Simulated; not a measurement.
# ScAlN2: the cost of one run

Program: an electronic-structure code. Level of theory: DFT PBEsol, scalar-relativistic, plane waves, PAW. These are calculated values, not measurements.

### 1 Starting point

It takes space group Pmc2_1 (No. 26, orthorhombic). The conventional cell has a = 3.360 Å, b = 5.820 Å, c = 5.377 Å, α = 90.00°, β = 90.00°, γ = 90.00°. Sc (site symmetry m) is surrounded by 4 N at 2.04 Å. Al (site symmetry m) is surrounded by 4 N at 2.04 Å. N (site symmetry m) is surrounded by 2 Sc at 2.04 Å and 2 Al at 2.04 Å. N (site symmetry m) has 2 Al at 2.04 Å and 2 Sc at 2.04 Å as nearest neighbours.

Coordinates:

```xyz
8
Lattice="1.6802 2.9102 0.0000 0.0000 0.0000 5.3768 5.0406 -2.9102 0.0000" Properties=species:S:1:pos:R:3 pbc="T T T"
Sc    5.0406   -0.9701    0.0000
Al    1.6802   -0.9701    0.0000
Sc    1.6802    0.9701    2.6884
Al    5.0406    0.9701    2.6884
N     5.0406   -0.9701    2.0432
N     1.6802   -0.9701    2.0432
N     1.6802    0.9701    4.7316
N     5.0406    0.9701    4.7316
```

(A quick probe on a coarse mesh, which set the mesh and smearing, is not shown.)

### 3 Coarse relaxation

Input file input.yaml:

```yaml
crystal:
  lattice:
    - [1.68019743, 2.91018732, 0.0]
    - [0.0, 0.0, 5.37684769]
    - [5.0405923, -2.91018732, 0.0]
  atoms:
    - { symbol: Sc, position: [0.5, 0.0, 0.83333333] }
    - { symbol: Al, position: [0.0, 0.0, 0.33333333] }
    - { symbol: Sc, position: [0.5, 0.5, 0.16666667] }
    - { symbol: Al, position: [1.0, 0.5, 0.66666667] }
    - { symbol: "N", position: [0.5, 0.38, 0.83333333] }
    - { symbol: "N", position: [0.0, 0.38, 0.33333333] }
    - { symbol: "N", position: [0.5, 0.88, 0.16666667] }
    - { symbol: "N", position: [1.0, 0.88, 0.66666667] }
basis:
  ecutwfc: 420
kpoints:
  mp_grid: { grid: [6, 4, 4] }
hamiltonian:
  xc: pbesol
scf:
  occupations: { method: gaussian, width: 0.1 }
output:
  forces: true
  stress: true
  eigenvalues: true
relax:
  adjacent_minimum: "off"
  f_tol: 0.05
  max_steps: 80
  cell: { stress_tol: 0.5 }
```

Launch:

```sh
$ dft run input.yaml --threads 2 --pin off --max-ram 5120MiB --backend cpu --events-out ev --progress --plain --runs-dir out
```

Q: Estimate wall time and peak memory on 2 threads of Arm Neoverse V2, shared host.

About 65 s, with a peak of 0.42 GiB.
